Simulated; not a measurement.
# RaSe (zincblende): a single-point run

The task is a single-point run on RaSe (zincblende). The structure is shown as the input types it.

Program: an electronic-structure code. Level of theory: Kohn-Sham DFT, with the functional, basis and potentials that each input names (as first typed). These are calculated values, not measurements.

**1. The structure to begin with**

It takes space group F-43m (No. 216, cubic). The conventional cell has a = 7.529 Å, b = 7.529 Å, c = 7.529 Å, α = 90.00°, β = 90.00°, γ = 90.00°. Around Ra (site symmetry -43m) lie 4 Se at 3.26 Å. Se (site symmetry -43m) has 4 Ra at 3.26 Å as nearest neighbours.

Structure file:

```
Ra Se
1.0
     0.00000    3.76441    3.76441
     3.76441    0.00000    3.76441
     3.76441    3.76441    0.00000
Ra Se
1 1
Direct
  0.00000 0.00000 0.00000
  0.25000 0.25000 0.25000
```

**2. Input and run**

Input file input.yaml:

```yaml
crystal:
  lattice:
    - [0.0, 3.7644123224, 3.7644123224]
    - [3.7644123224, 0.0, 3.7644123224]
    - [3.7644123224, 3.7644123224, 0.0]
  atoms:
    - { symbol: Ra, position: [0.0, 0.0, 0.0] }
    - { symbol: Se, position: [0.25, 0.25, 0.25] }
basis:
  ecutwfc: 600
  ecutrho_ratio: 5
kpoints:
  mp_grid: { grid: [6, 6, 6] }
hamiltonian:
  xc: pbe
  hubbard: { sites: [{ species: Ra, l: p, u_eff: 20.0 }] }
scf:
  occupations: { method: gaussian, width: 0.05 }
  max_iter: 50
output:
  forces: true
  stress: true
```

The run is started by

```console
$ dft run input.yaml --threads 2 --pin off --max-ram 3072MiB --backend cpu --events-out ev --progress --plain --runs-dir out
```

Log:

```text
Warning: RAYON_NUM_THREADS=2 ignored (pool sized by the plan → 2); use --threads N
Ra: projections on atomic orbitals take those of the free atom [Xe 4f14] 5d10 6s2 6p6 7s2, of charge +0.00 (hamiltonian.pseudopotentials.projection_atoms); the dataset's partial waves leave at most 7.9e-6 of an orbital's norm unspanned inside its sphere
Ra: the file doesn't list 7p, so it is added from the neutral free atom; the dataset's partial waves leave at most 7.9e-6 of an orbital's norm unspanned inside its sphere
Se: projections on atomic orbitals take those of the free atom [Ar] 3d10 4s2 4p4, of charge +0.00 (hamiltonian.pseudopotentials.projection_atoms); the dataset's partial waves leave at most 2.3e-6 of an orbital's norm unspanned inside its sphere
Engine: dft, aarch64-unknown-linux-gnu
Pseudopotentials: kind: paw
Pseudopotential: Ra, paw, valence charge 20, recommended cutoff 540 eV (normal), Ra.paw
Pseudopotential: Se, paw, valence charge 16, recommended cutoff 420 eV (normal), Se.paw
Functional definition: PBE
  parameter kappa = 0.804
  parameter beta = 0.06672455060314922
  exchange = pbe_x(kappa = kappa, mu = beta*pi^2/3)
  correlation = pbe_c(beta = beta)
Crystal: 2 atoms, lattice volume = 106.689 Å³
Basis set: ecut = 600 eV, 3527 PW (Γ), exchange–correlation on 96×96×96 points (8 copies of the dense FFT grid, shifted against one another)
Bands: 22, of which v1, the nominal top of the filled ones, is band 18 counted from 1 (17 counted from 0)
Symmetry: 24 space group operations
Space group: F-43m (ITA 216), of the structure as read, at distance tolerance 4.7e-5 Å
k-points: 16 of 216 (time reversal used)
Non-local potential: Ra, projectors of the file, l = 0: 3, l = 1: 3, l = 2: 3, l = 3: 3
Non-local potential: Se, projectors of the file, l = 0: 2, l = 1: 2, l = 2: 3, l = 3: 1
PAW form: soft (Blöchl's): semilocal exchange-correlation on the pseudo side does not see the compensation charge
PAW one-centre angular grid: Ra, 590 points (default); XC on 64 Gauss nodes
PAW one-centre angular grid: Se, 590 points (default); XC on 64 Gauss nodes
Initial density: superposition of atomic densities (chi_scale 0.1, normalization cell, long waves kept (reshape's long-wave potential 0.00 eV rms))
Initial wavefunctions: pseudopotential atomic-orbital guess
Functional: x = pbe(κ = 0.804, μ = 0.2195149727645171), c = pbe(β = 0.06672455060314922)
SCF iter   1: F=—  HF=-20828.769791 eV  |F-HF|=—  |Δ(HF+E_count)|=         —  Δρ=4.78e-2  dr2=4.44e0  ethr=3.10e-3  ⟨swp⟩=9.5  Hψ=2185  notcnv=0
preconditioner: auto → none  [insulator: Δε(μ)=0.618 eV  Ē_g=11.337 eV  σ=0.050 eV  W_gap=1.00  n_scr=14 (ndim 8)  ℏωp=13.5 eV  f_vac=0.102  D(μ)=0.00/eV (n_scr^D=0)  ε∞_Penn≈2.4]
SCF iter   2: F=—  HF=-20827.204456 eV  |F-HF|=—  |Δ(HF+E_count)|=    1.57e0  Δρ=2.05e-2  dr2=5.69e-1  ethr=3.10e-3  ⟨swp⟩=5.1  Hψ=1096  notcnv=0
SCF iter   3: F=—  HF=-20827.057363 eV  |F-HF|=—  |Δ(HF+E_count)|=   1.47e-1  Δρ=8.78e-3  dr2=7.83e-2  ethr=1.58e-3  ⟨swp⟩=3.2  Hψ=590  notcnv=0
SCF iter   4: F=—  HF=-20827.057014 eV  |F-HF|=—  |Δ(HF+E_count)|=   3.49e-4  Δρ=3.59e-3  dr2=1.69e-2  ethr=2.17e-4  ⟨swp⟩=3.5  Hψ=582  notcnv=0  defer=2
SCF iter   5: F=—  HF=-20827.055837 eV  |F-HF|=—  |Δ(HF+E_count)|=   1.18e-3  Δρ=8.39e-4  dr2=9.53e-4  ethr=4.68e-5  ⟨swp⟩=2.2  Hψ=539  notcnv=0
SCF iter   6: F=—  HF=-20827.055878 eV  |F-HF|=—  |Δ(HF+E_count)|=   4.12e-5  Δρ=8.80e-5  dr2=6.95e-6  ethr=2.65e-6  ⟨swp⟩=2.8  Hψ=694  notcnv=0
SCF iter   7: F=—  HF=-20827.055917 eV  |F-HF|=—  |Δ(HF+E_count)|=   3.87e-5  Δρ=1.98e-5  dr2=5.32e-7  ethr=1.93e-8  ⟨swp⟩=2.0  Hψ=638  notcnv=0
SCF iter   8: F=-20827.055917 eV  HF=-20827.055917 eV  |F-HF|=5.66e-9  |Δ(HF+E_count)|=   2.57e-7  Δρ=3.36e-6  dr2=1.20e-8  ethr=2.78e-10  ⟨swp⟩=6.0  Hψ=1492  notcnv=0
SCF 1 converged in 8 iterations: F = -20827.055917 eV  dr2 = 1.20e-8
SCF converged after 8 iterations
Free energy (F): -20827.055917 eV
Harris-Foulkes:  -20827.055917 eV  (|F-HF|=5.66e-9)
Internal energy: -20827.055917 eV  (E = F + TS)
E sigma→0 (E₀):  -20827.055917 eV
Fermi energy:    5.790599 eV
--- Per-component energies (eV) ---
  E_band       = -1043.715925
  E_kinetic    = 447.426533
  E_local      = -6623.673696  (includes V_loc(G=0)·N_el)
  E_nonlocal   = -112.424768
  E_hartree    = 2869.339621
  E_xc         = -704.712587
  E_vxc        = -295.577207  (∫ρ·V_xc dr)
  E_hubbard    = 2.172282  (on-site DFT+U / exact-exchange correction)
  E_vhub       = 2.087398  (the Hubbard potential's part of the band-sum identity)
  E_paw        = -13338.135060  (= ΣΔE_a)
  E_vpaw       = -200.236175  (= ΣTr[D̂ρ^β])
  E_aug_tail   = 0.000213  (compensation charges beyond the density's cutoff)
  E_ewald      = -3367.048454
  E_smearing   = -0.000000  (= −TS)
  E_closure    = -0.000000  (closes the sum)
  Σ components = -20827.055917   (vs F -20827.055917, Δ=0.00e0)
--- Forces (eV/Å), atoms counted from 1 ---
  atom   1  Ra     0.00000000    -0.00000000     0.00000000
  atom   2  Se    -0.00000000     0.00000000     0.00000000
  max |Σ_I F_I| component: 3.70e-17 eV/Å
--- Stress (GPa, compression-positive) ---
        3.121233      -0.000000      -0.000000
        0.000000       3.121233       0.000000
       -0.000000       0.000000       3.121233
  P = ⅓ Tr σ = 3.1212 GPa (31.212 kbar)
Occupation matrices written to <dir>
```

Run time: 3.9 s. Hardware: 2 threads of Arm Neoverse V2, shared host; peak memory 0.58 GiB.

**3. A second look at the input**

The run converged and reported no error. Convergence says nothing about whether the input makes sense.

In the input, hamiltonian.hubbard.sites is [{species: Ra, l: p, u_eff: 20.0}]. The Hubbard parameter is far from any physical value.

Run again and compare: delete hamiltonian.hubbard.sites.

**4. A check with that setting changed**

The level of theory is now DFT PBE, scalar-relativistic, plane waves, PAW.

Besides the cure, the input differs in: scf.max_iter, output requests.

input.yaml, as its differences from that of step 2:

```diff
@@ -15,6 +15,4 @@
   xc: pbe
-  hubbard: { sites: [{ species: Ra, l: p, u_eff: 20.0 }] }
 scf:
   occupations: { method: gaussian, width: 0.05 }
-  max_iter: 50
 output:
@@ -22 +20,2 @@
   stress: true
+  eigenvalues: true
```

The run is started by

```console
$ dft run input.yaml --threads 2 --pin off --max-ram 3072MiB --backend cpu --events-out ev --progress --plain --runs-dir out
```

The main lines of its log:

```text
[...]
Basis set: ecut = 600 eV, 3527 PW (Γ), exchange–correlation on 96×96×96 points (8 copies of the dense FFT grid, shifted against one another)
[...]
k-points: 16 of 216 (time reversal used)
[...]
SCF iter   1: F=—  HF=-20833.095727 eV  |F-HF|=—  |Δ(HF+E_count)|=         —  Δρ=5.39e-2  dr2=6.17e0  ethr=3.10e-3  ⟨swp⟩=9.1  Hψ=2150  notcnv=0
preconditioner: auto → none  [insulator: Δε(μ)=0.965 eV  Ē_g=10.740 eV  σ=0.050 eV  W_gap=1.00  n_scr=14 (ndim 8)  ℏωp=13.5 eV  f_vac=0.102  D(μ)=0.00/eV (n_scr^D=0)  ε∞_Penn≈2.6]
SCF iter   2: F=—  HF=-20830.984589 eV  |F-HF|=—  |Δ(HF+E_count)|=    2.11e0  Δρ=2.44e-2  dr2=9.79e-1  ethr=3.10e-3  ⟨swp⟩=5.0  Hψ=1095  notcnv=0
[...]
SCF iter   7: F=—  HF=-20830.662678 eV  |F-HF|=—  |Δ(HF+E_count)|=   5.62e-5  Δρ=7.09e-6  dr2=1.01e-7  ethr=2.27e-8  ⟨swp⟩=2.0  Hψ=464  notcnv=0
SCF iter   8: F=-20830.662678 eV  HF=-20830.662678 eV  |F-HF|=9.41e-9  |Δ(HF+E_count)|=   2.79e-7  Δρ=2.16e-6  dr2=3.03e-9  ethr=2.78e-10  ⟨swp⟩=9.4  Hψ=2232  notcnv=0
[...]
SCF converged after 8 iterations
Free energy (F): -20830.662678 eV
[...]
E sigma→0 (E₀):  -20830.662678 eV
Fermi energy:    5.304495 eV
[...]
  P = ⅓ Tr σ = -0.0013 GPa (-0.013 kbar)
[...]
```

Wall time 2.9 s (2 threads of Arm Neoverse V2, shared host); peak memory 0.53 GiB.

```tsv
run	ending	energy change	pressure (GPa)	gap (eV)	force (eV/Å)	cycles	time
first try	converged	+1.80 eV/atom (with the U term)	3.1	1.33	0.00	8	3.9 s
second try	converged	0	0.0	1.98	0.00	8	2.9 s
```

**5. Outcome**

| quantity | value |
| --- | --- |
| first try | converged, 8 SCF cycles |
| fault in the input | unphysical U |
| second try | converged, 8 SCF cycles |
| energy (zero set by the potentials) | -20830.6627 eV |
| pressure | 0.00 GPa |
| gap on the mesh | 1.98 eV |
| largest force | 0.000 eV/Å |

Both runs converge, but their results differ; on mending, the pressure goes from 3.1 to 0.0 GPa, the gap on the mesh goes from 1.33 to 1.98 eV. Only the second answers the question as it was meant. The sound run leaves out spin-orbit coupling, which matters for gaps with elements this heavy.
